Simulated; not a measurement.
# GaO5: from a guess to a relaxed structure, part 2 of 2

Where does this trial cell of GaO5 go when cell and atoms are let free?

DFT PBE, scalar-relativistic, plane waves, PAW. The steps go on from the part before.

**5. Final relaxation**

The end of the coarse run is made exact in the group found at a tolerance of 0.06 Å and reduced to its primitive cell.

The input, input.yaml:

```yaml
crystal:
  lattice:
    - [4.1068962766, 0.0, 0.0]
    - [0.0, 4.1068962766, 0.0]
    - [0.0, 0.0, 4.1068962766]
  atoms:
    - { symbol: Ga, position: [0.5, 0.5, 0.5] }
    - { symbol: O, position: [0.0, 0.0, 0.0] }
    - { symbol: O, position: [0.2360123463, 0.2360123463, 0.2360123463], spin: 0.26 }
    - { symbol: O, position: [0.7639876537, 0.7639876537, 0.2360123463], spin: 0.26 }
    - { symbol: O, position: [0.7639876537, 0.2360123463, 0.7639876537], spin: 0.26 }
    - { symbol: O, position: [0.2360123463, 0.7639876537, 0.7639876537], spin: 0.26 }
basis:
  ecutwfc: 420
kpoints:
  mp_grid: { grid: [10, 10, 10] }
hamiltonian:
  xc: pbe
scf:
  occupations: { method: gaussian, width: 0.1 }
output:
  forces: true
  stress: true
  eigenvalues: true
  populations: true
  write_density: true
  write_potential: true
  elf: true
  volumetric_format: npy
magnetization:
  spin_polarized: true
relax:
  adjacent_minimum: "off"
  f_tol: 0.01
  max_steps: 80
  cell: { stress_tol: 0.05 }
```

Launch:

```
> dft run input.yaml --threads 1 --pin off --max-ram 2560MiB --backend cpu --events-out ev --progress --plain --runs-dir out
```

What it wrote:

```text
Warning: RAYON_NUM_THREADS=1 ignored (pool sized by the plan → 1); use --threads N
Engine: dft, x86_64-unknown-linux-gnu
Pseudopotentials: kind: paw
Pseudopotential: Ga, paw, valence charge 13, recommended cutoff 420 eV (normal), Ga.paw
Pseudopotential: O, paw, valence charge 6, recommended cutoff 420 eV (normal), O.paw
Functional definition: PBE
  parameter kappa = 0.804
  parameter beta = 0.06672455060314922
  exchange = pbe_x(kappa = kappa, mu = beta*pi^2/3)
  correlation = pbe_c(beta = beta)
Crystal: 6 atoms, lattice volume = 69.269 Å³
Basis set: ecut = 420 eV, 1357 PW (Γ), exchange–correlation on 60×60×60 points (8 copies of the dense FFT grid, shifted against one another)
Bands: 29, of which v1, the nominal top of the filled ones, is band 22 counted from 1 (21 counted from 0)
Symmetry: 24 space group operations
Space group: P-43m (ITA 215), of the structure as read, at distance tolerance 4.1e-5 Å
Magnetic group: BNS 215.70 (UNI 1572), of the structure as read, at distance tolerance 4.1e-5 Å
k-points: 56 of 1000 (time reversal used)
Non-local potential: Ga, projectors of the file, l = 0: 2, l = 1: 2, l = 2: 3, l = 3: 1
Non-local potential: O, projectors of the file, l = 0: 2, l = 1: 2, l = 2: 1
PAW form: soft (Blöchl's): semilocal exchange-correlation on the pseudo side does not see the compensation charge
PAW one-centre angular grid: Ga, 590 points (default); XC on 64 Gauss nodes
PAW one-centre angular grid: O, 110 points (default); XC on 64 Gauss nodes
Initial density: superposition of atomic densities (chi_scale 0.1, normalization cell, long waves kept (reshape's long-wave potential 0.10 eV rms))
Starting moments: Σ|m| = 1.04 μB on 4 of 6 sites
Initial wavefunctions: pseudopotential atomic-orbital guess
Functional: x = pbe(κ = 0.804, μ = 0.2195149727645171), c = pbe(β = 0.06672455060314922)
SCF iter   1: F=—  HF=-6609.778206 eV  |F-HF|=—  |Δ(HF+E_count)|=         —  Δρ=1.15e-1 (↑1.09e-1 ↓1.15e-1)  dr2=4.18e1  dr2_m=5.41e-2  M=0.437 μB ∫|m|=0.507 μB  β_m=0.30  ethr=3.10e-3  ⟨swp⟩=4.9  Hψ=11913  notcnv=0
preconditioner: auto → Kerker (q_TF=auto, 2.520 Å⁻¹)  [metal: Δε(μ)=0.019 eV  Ē_g=15.513 eV  σ=0.100 eV  W_gap=0.10  n_scr=18 (ndim 8)  ℏωp=29.3 eV  f_vac=0.000  D(μ)=4.60/eV (n_scr^D=56)]
spin=Collinear: Kerker preconditioning applied to the charge; magnetization (m = ρ↑ − ρ↓) channel mixes plain (no charge-response kernel on spin).
SCF iter   2: F=—  HF=-6603.781506 eV  |F-HF|=—  |Δ(HF+E_count)|=    6.00e0  Δρ=3.90e-2 (↑3.90e-2 ↓3.45e-2)  dr2=2.49e0  dr2_m=3.42e-2  M=0.985 μB ∫|m|=1.104 μB  β_m=1.00  ethr=3.10e-3  ⟨swp⟩=3.1  Hψ=7498  notcnv=0  defer=344
SCF iter   3: F=—  HF=-6603.385503 eV  |F-HF|=—  |Δ(HF+E_count)|=   3.96e-1  Δρ=2.46e-2 (↑2.46e-2 ↓2.31e-2)  dr2=1.18e0  dr2_m=4.74e-3  M=1.001 μB ∫|m|=1.188 μB  β_m=1.00  ethr=3.10e-3  ⟨swp⟩=2.1  Hψ=4609  notcnv=0  defer=321
SCF iter   4: F=—  HF=-6603.020431 eV  |F-HF|=—  |Δ(HF+E_count)|=   3.65e-1  Δρ=7.18e-3 (↑6.54e-3 ↓7.18e-3)  dr2=9.77e-2  dr2_m=1.55e-3  M=1.003 μB ∫|m|=1.231 μB  β_m=0.30  ethr=2.74e-3  ⟨swp⟩=2.5  Hψ=4488  notcnv=0  defer=321
Mixer restart at iter 4: flushing history
spin-set hold released at iteration 4 (site moments contracting): the magnetisation degrees of freedom join the quasi-Newton model from the next iteration; the mixer history was flushed
SCF iter   5: F=—  HF=-6603.016623 eV  |F-HF|=—  |Δ(HF+E_count)|=   3.81e-3  Δρ=5.49e-3 (↑4.69e-3 ↓5.49e-3)  dr2=6.30e-2  dr2_m=1.32e-3  M=1.004 μB ∫|m|=1.244 μB  β_m=0.65  ethr=2.27e-4  ⟨swp⟩=1.2  Hψ=4009  notcnv=0  defer=306
SCF iter   6: F=—  HF=-6603.019560 eV  |F-HF|=—  |Δ(HF+E_count)|=   2.94e-3  Δρ=1.91e-3 (↑1.91e-3 ↓1.59e-3)  dr2=1.13e-2  dr2_m=3.19e-4  M=1.004 μB ∫|m|=1.280 μB  β_m=0.65  ethr=1.47e-4  ⟨swp⟩=2.5  Hψ=5320  notcnv=0  defer=306
SCF iter   7: F=—  HF=-6603.019804 eV  |F-HF|=—  |Δ(HF+E_count)|=   2.45e-4  Δρ=1.67e-3 (↑1.18e-3 ↓1.67e-3)  dr2=4.74e-3  dr2_m=7.43e-5  M=1.008 μB ∫|m|=1.298 μB  β_m=0.59  ethr=2.64e-5  ⟨swp⟩=2.6  Hψ=5376  notcnv=0  defer=306
SCF iter   8: F=—  HF=-6603.019717 eV  |F-HF|=—  |Δ(HF+E_count)|=   8.73e-5  Δρ=8.39e-4 (↑8.39e-4 ↓5.94e-4)  dr2=1.46e-3  dr2_m=1.33e-5  M=1.005 μB ∫|m|=1.300 μB  β_m=0.55  ethr=1.10e-5  ⟨swp⟩=2.0  Hψ=3648  notcnv=0  defer=306
SCF iter   9: F=—  HF=-6603.019833 eV  |F-HF|=—  |Δ(HF+E_count)|=   1.16e-4  Δρ=2.34e-4 (↑2.34e-4 ↓2.22e-4)  dr2=1.22e-4  dr2_m=2.37e-6  M=1.006 μB ∫|m|=1.302 μB  β_m=0.69  ethr=3.40e-6  ⟨swp⟩=1.0  Hψ=2942  notcnv=0  defer=306
SCF iter  10: F=—  HF=-6603.019974 eV  |F-HF|=—  |Δ(HF+E_count)|=   1.41e-4  Δρ=7.91e-5 (↑7.50e-5 ↓7.91e-5)  dr2=1.35e-5  dr2_m=5.56e-7  M=1.005 μB ∫|m|=1.303 μB  β_m=0.85  ethr=2.84e-7  ⟨swp⟩=2.9  Hψ=5928  notcnv=0  defer=306
SCF iter  11: F=—  HF=-6603.019919 eV  |F-HF|=—  |Δ(HF+E_count)|=   5.50e-5  Δρ=1.55e-5 (↑1.22e-5 ↓1.55e-5)  dr2=5.29e-7  dr2_m=2.40e-8  M=1.005 μB ∫|m|=1.303 μB  β_m=0.92  ethr=3.13e-8  ⟨swp⟩=2.3  Hψ=5094  notcnv=0  defer=306
SCF iter  12: F=—  HF=-6603.019920 eV  |F-HF|=—  |Δ(HF+E_count)|=   6.35e-7  Δρ=4.17e-6 (↑3.96e-6 ↓4.17e-6)  dr2=3.04e-8  dr2_m=2.26e-9  M=1.005 μB ∫|m|=1.303 μB  β_m=0.96  ethr=2.33e-10  ⟨swp⟩=13.1  Hψ=21450  notcnv=0
iter 13 did not close the SCF: its close was put off until two iterations running show no level that it waits for move by more than its bar (scf_convergence_deferred on its scf_iter line)
SCF iter  13: F=-6603.019920 eV  HF=-6603.019920 eV  |F-HF|=3.07e-9  |Δ(HF+E_count)|=   5.33e-8  Δρ=9.02e-7 (↑9.02e-7 ↓8.83e-7)  dr2=1.72e-9  dr2_m=3.38e-11  M=1.005 μB ∫|m|=1.303 μB  β_m=0.98  ethr=7.08e-11  ⟨swp⟩=6.2  Hψ=15303  notcnv=0
SCF iter  14: F=-6603.019920 eV  HF=-6603.019920 eV  |F-HF|=3.90e-10  |Δ(HF+E_count)|=   3.21e-9  Δρ=4.18e-7 (↑3.18e-7 ↓4.18e-7)  dr2=2.85e-10  dr2_m=1.50e-11  M=1.005 μB ∫|m|=1.303 μB  ethr=3.99e-12  ⟨swp⟩=4.1  Hψ=15575  notcnv=0
SCF 1 converged in 14 iterations: F = -6603.019920 eV  dr2 = 2.85e-10
relax step   1: F+E_penalty+E_count = -6603.01991970 eV  Δ(F+E_penalty+E_count) = +0.000e0 eV  max|allowed force component| = 1.093e-2 eV/Å  Δτ_max = 0.0000 Å  P = -0.284 GPa  Ω = 69.269 Å³  (14 SCF iters, dr2 threshold 1.00e-7 eV, accepted)
[... 15 lines left out ...]
relax step   2: F+E_penalty+E_count = -6603.02064867 eV  Δ(F+E_penalty+E_count) = -7.290e-4 eV  max|allowed force component| = 7.631e-3 eV/Å  Δτ_max = 0.0004 Å  P = -0.130 GPa  Ω = 69.170 Å³  energy of the carried Pulay correction = +5.719e-4 eV  (6 SCF iters, dr2 threshold 2.01e-7 eV, accepted)
[... 13 lines left out ...]
relax step   3: F+E_penalty+E_count = -6603.02124470 eV  Δ(F+E_penalty+E_count) = -5.960e-4 eV  max|allowed force component| = 2.108e-3 eV/Å  Δτ_max = 0.0006 Å  P = +0.011 GPa  Ω = 69.076 Å³  energy of the carried Pulay correction = +1.111e-3 eV  (7 SCF iters, dr2 threshold 4.26e-8 eV, accepted)
[... 11 lines left out ...]
relax step   4: F+E_penalty+E_count = -6603.02005040 eV  Δ(F+E_penalty+E_count) = +1.194e-3 eV  max|allowed force component| = 2.062e-3 eV/Å  Δτ_max = 0.0000 Å  P = -0.016 GPa  Ω = 69.076 Å³  stress off target by 1.59e-2 GPa  SCF on the basis re-selected at this cell (its energy is not comparable with the rows above)  (6 SCF iters)
basis re-selected at this cell: Δ(F+E_penalty+E_count) = +1.194e-3 eV, ΔP = -0.027 GPa vs the last step (what re-selecting the basis moved, of the pressure what is left beyond the Pulay correction that the steps carried, after the strain that the cell walked since its last selection, with what the two solves' SCF thresholds leave and, on support functions, any second-order correction that the steps lacked; it is no measure of the basis error at this ecutwfc). This SCF's stress stands 1.59e-2 GPa from its target on what of the cell is left free (relax.cell.stress_tol is 5.00e-2 GPa) and its largest allowed force component is 2.06e-3 eV/Å (relax.f_tol is 1.00e-2 eV/Å): within both
SCF converged after 6 iterations
Magnetization: 1.0047 μB (22.0024 up, 20.9976 down)
Absolute magnetization: 1.2947 μB (∫|ρ↑−ρ↓|, with the PAW one-centre terms)
Spin contamination: 0.0195 ħ² per cell (⟨S²⟩ above its minimum at these occupations)
Per-site moments (μB) at R_I (Å): [(-0.003377440199893165, 0.7743350804028338), (-0.08995456240417365, 0.69142977196043), (0.228145067933325, 0.69142977196043), (0.22814506793332517, 0.6914297719604304), (0.22814506793332512, 0.6914297719604304), (0.22814506793332504, 0.6914297719604304)]
Free energy (F): -6603.020050 eV
Harris-Foulkes:  -6603.020050 eV  (|F-HF|=3.18e-11)
Internal energy: -6602.995190 eV  (E = F + TS)
E sigma→0 (E₀):  -6603.007620 eV
Entropy (-TS):   -0.024861 eV (-4.143 meV/atom)
Fermi energy:    3.476286 eV
--- Per-component energies (eV) ---
  E_band       = -226.784090
  E_kinetic    = 963.653210
  E_local      = -3787.879250  (includes V_loc(G=0)·N_el)
  E_nonlocal   = 671.347982
  E_hartree    = 1515.428380
  E_xc         = -427.401677
  E_vxc        = -514.691966  (∫ρ·V_xc dr)
  E_paw        = -2776.834756  (= ΣΔE_a)
  E_vpaw       = -590.081708  (= ΣTr[D̂ρ^β])
  E_aug_tail   = 0.010982  (compensation charges beyond the density's cutoff)
  E_ewald      = -2761.320060
  E_smearing   = -0.024861  (= −TS)
  E_closure    = 0.000000  (closes the sum)
  Σ components = -6603.020050   (vs F -6603.020050, Δ=0.00e0)
--- Forces (eV/Å), atoms counted from 1 ---
  atom   1  Ga    -0.00000000     0.00000000    -0.00000000
  atom   2  O      0.00000000    -0.00000000    -0.00000000
  atom   3  O     -0.00206199    -0.00206199    -0.00206199
  atom   4  O      0.00206199     0.00206199    -0.00206199
  atom   5  O      0.00206199    -0.00206199     0.00206199
  atom   6  O     -0.00206199     0.00206199     0.00206199
  max |Σ_I F_I| component: 1.80e-16 eV/Å
--- Stress (GPa, compression-positive) ---
       -0.015922      -0.000000       0.000000
       -0.000000      -0.015922       0.000000
        0.000000       0.000000      -0.015922
  P = ⅓ Tr σ = -0.0159 GPa (-0.159 kbar)
--- Band table (eV; the first three rows and the last of 112) ---
  k-point 0 ↑: bands = ["-18.5291", "-13.7044", "-13.7044", "-13.7044", "-12.3306", "-10.0830", "-10.0830", "-9.9275", "-9.9275", "-9.9275", "-3.0813", "-3.0813", "-3.0813", "-0.0200", "0.5895", "0.5895", "2.4719", "2.4719", "2.4719", "3.0762", "3.0762", "3.0762", "4.8220", "4.8220", "4.8220", "9.3084", "13.3894", "13.3894", "13.3894"]
[... 3 lines left out ...]
--- Relaxed structure (3 steps of the walk, 3 accepted, 1 SCFs on fresh bases) ---
  F+E_penalty+E_count = -6603.02005040 eV   max|allowed force component| = 2.062e-3 eV/Å   (the final SCF, on the basis selected at the relaxed cell)
  cell:  # Å, volume = 69.0763 Å³
    - [4.103077488875746, 1.4123486258839729e-33, -3.209883240645393e-34]
    - [1.4123486258839729e-33, 4.103077488875746, -2.5679065925163142e-33]
    - [-3.209883240645393e-34, -2.5679065925163142e-33, 4.103077488875746]
  atoms:
    - { symbol: Ga, position: [0.49999999999999994, 0.49999999999999994, 0.49999999999999994] }
    - { symbol: O, position: [-2.1999625740558846e-21, -2.199962574054462e-21, -4.399925148109878e-21] }
    - { symbol: O, position: [0.2358597188510941, 0.2358597188510941, 0.2358597188510941] }
    - { symbol: O, position: [0.7641402811489056, 0.7641402811489056, 0.2358597188510941] }
    - { symbol: O, position: [0.7641402811489056, 0.2358597188510941, 0.7641402811489056] }
    - { symbol: O, position: [0.2358597188510941, 0.7641402811489056, 0.7641402811489056] }
--- Löwdin populations: 6 sites ---
  site symbol       q [e]    m [muB]
     0     Ga     11.9931    -0.0520
     1      O      5.6367    -0.1085
     2      O      6.3057     0.2930
     3      O      6.3057     0.2930
     4      O      6.3057     0.2930
     5      O      6.3057     0.2930
  spilling = 0.003431 (of n_electrons = 43.000000)
```

Run time: 3.6 min. Hardware: 1 thread of Intel Xeon at 2.50GHz (Skylake/Cascade Lake), shared host; peak memory 0.53 GiB.

The steps of the relaxation:

| step | energy from step 1 (eV/cell) | largest force component (eV/Å) | pressure (GPa) | volume (Å³) |
| --- | --- | --- | --- | --- |
| 1 | 0.0000 | 0.0109 | -0.28 | 69.27 |
| 2 | -0.0007 | 0.0076 | -0.13 | 69.17 |
| 3 | -0.0013 | 0.0021 | 0.01 | 69.08 |
| 4 | -0.0001 | 0.0021 | -0.02 | 69.08 |

Step 1 is the start. Step 4 repeats the geometry before it on a plane-wave basis chosen anew for that cell, so its energy need not be comparable with the rows above.

|  | before | after | change |
| --- | --- | --- | --- |
| a (Å) | 4.107 | 4.103 | -0.1 % |
| b (Å) | 4.107 | 4.103 | -0.1 % |
| c (Å) | 4.107 | 4.103 | -0.1 % |
| volume (Å³/atom) | 11.54 | 11.51 | -0.3 % |
| shortest distance (Å) | 1.679 | 1.676 | -0.2 % |
| space group (0.01 Å) | P-43m | P-43m | same |

The run keeps the 24 symmetry operations of the start, so it could not have lowered the symmetry.

By site:

```csv
atom,moment in the atom's sphere (μB),Löwdin electrons
Ga1,0.00,11.99
O2,-0.09,5.64
O3,0.23,6.31
O4,0.23,6.31
O5,0.23,6.31
O6,0.23,6.31
```

Density in a lattice plane of the grid's cell (edges 4.10 and 4.10 Å, at 0.236 of the third edge), which holds O.

Values in e/Å³, 12 rows by 12 columns:
```
0.28 0.17 0.11 0.08 0.06 0.06 0.10 0.32 0.95 1.64 1.20 0.55
0.29 0.11 0.05 0.04 0.03 0.06 0.18 0.77 3.17 5.60 3.83 1.20
0.29 0.08 0.04 0.03 0.04 0.07 0.23 1.00 4.11 7.14 5.60 1.64
0.20 0.06 0.03 0.04 0.05 0.10 0.23 0.67 2.12 4.11 3.17 0.95
0.11 0.06 0.06 0.07 0.10 0.14 0.20 0.35 0.67 1.00 0.77 0.32
0.07 0.10 0.18 0.23 0.23 0.20 0.18 0.20 0.23 0.23 0.18 0.10
0.11 0.32 0.77 1.00 0.67 0.35 0.20 0.14 0.10 0.07 0.06 0.06
0.20 0.95 3.17 4.11 2.12 0.67 0.23 0.10 0.05 0.04 0.03 0.06
0.29 1.64 5.60 7.14 4.11 1.00 0.23 0.07 0.04 0.03 0.04 0.08
0.29 1.20 3.83 5.60 3.17 0.77 0.18 0.06 0.03 0.04 0.05 0.11
0.28 0.55 1.20 1.64 0.95 0.32 0.10 0.06 0.06 0.08 0.11 0.17
0.29 0.28 0.29 0.29 0.20 0.11 0.07 0.11 0.20 0.29 0.29 0.28
```
Columns run along the first of these edges and rows up along the second, over one cell in 12 and 12 even steps from the bottom left corner. Atoms in the plane (fractional): O at (0.24, 0.24), O at (0.76, 0.76).

ELF in the same plane.

Ten even steps from ' ' (0.01) to '@' (0.86):
```
::..........::::..        ::++##%%@@%%##++==::::
......                  ::++##@@@@@@@@@@%%**==::
::..                  ..--**@@@@@@@@%%%%%%%%##==
--..                  ::==##@@@@@@##++++##%%%%**
++::                ..::==##%%@@%%**==++##@@@@%%
**::                ..::--**%%%%%%##**##%%@@@@%%
++..                ....::==**%%%%%%%%@@@@@@@@##
::              ..........::==**##%%@@@@@@@@##++
        ....::..............::--++**######**==::
    ..--======----::..........::----======--..  
  ::==**######**++--::..............::....      
::++##@@@@@@@@%%##**==::..........              
++##@@@@@@@@%%%%%%%%**==::....                ..
**%%@@@@%%##**##%%%%%%**--::..                ::
++%%@@@@##++==**%%@@%%##==::..                ::
--**%%%%##++++##@@@@@@##==::                  ..
::==##%%%%%%%%@@@@@@@@**--..                  ..
..::==**%%@@@@@@@@@@##++::                  ....
::::::==++##%%@@%%##++::        ..::::..........
::::....::==++**++--..      ..--++**++==::....::
```
Columns run along the first of these edges and rows up along the second, over one cell in 24 and 20 even steps from the bottom left corner. Atoms in the plane (fractional): O at (0.24, 0.24), O at (0.76, 0.76).

Both are smooth fields of the valence electrons: close to the nuclei they are not physical.

Spin density (up less down) in a lattice plane of the grid's cell (edges 4.10 and 4.10 Å, at 0.236 of the third edge), which holds O.

Ten even steps from ' ' (0.00 e/Å³) to '@' (0.40 e/Å³):
```
                                                
                              ....::::::..      
                            ..::==##**++--..    
                            ..::**@@@@##++--..  
                            ..::++##@@@@%%++::  
                              ..--==##@@##==..  
                                ..::==++==::..  
                                  ..........    
                                                
                                                
                                                
      ..........                                
    ..::==++==::..                              
    ..==##@@##==--..                            
    ::++%%@@@@##++::..                          
    ..--++##@@@@**::..                          
      ..--++**##==::..                          
        ..::::::....                            
                                                
                                                
```
Columns run along the first of these edges and rows up along the second, over one cell in 24 and 20 even steps from the bottom left corner. Atoms in the plane (fractional): O at (0.24, 0.24), O at (0.76, 0.76).

Outside the cores ELF peaks at 0.87 beside O, off the lines to its neighbours, 0.6 Å from O; 0.80 in the shell around O, 0.5 Å from O.

**6. Results**

The summary covers parts 1 to 2. Changes of volume or cell count from the first structure of part 1.

```
                                                              quantity                                                                      value
                                symmetry at the end (tolerance 0.05 Å)                                                space group P-43m (No. 215)
                                                     conventional cell  a = 4.103 Å, b = 4.103 Å, c = 4.103 Å, α = 90.00°, β = 90.00°, γ = 90.00°
                                                                volume                                                              11.51 Å³/atom
energy over the elements (uncorrected; H, N, O, F and Cl as molecules)                                                              +0.81 eV/atom
                                                       gap on the mesh                                                               none (metal)
                                                          total moment                                                               1.00 μB/cell
```

**Reading.** The space group P-43m (No. 215) is kept, and the volume per atom shrinks by 5.9 % from the first guess. With a positive formation energy it can't be a ground state. No finished test with a distortion of lower symmetry is shown, so the end may be a saddle point. An odd count of electrons in a cell without spin polarisation forces a partly filled band, so those cells are metals by count; spin or a larger cell could change that. Other magnetic orders were not searched.
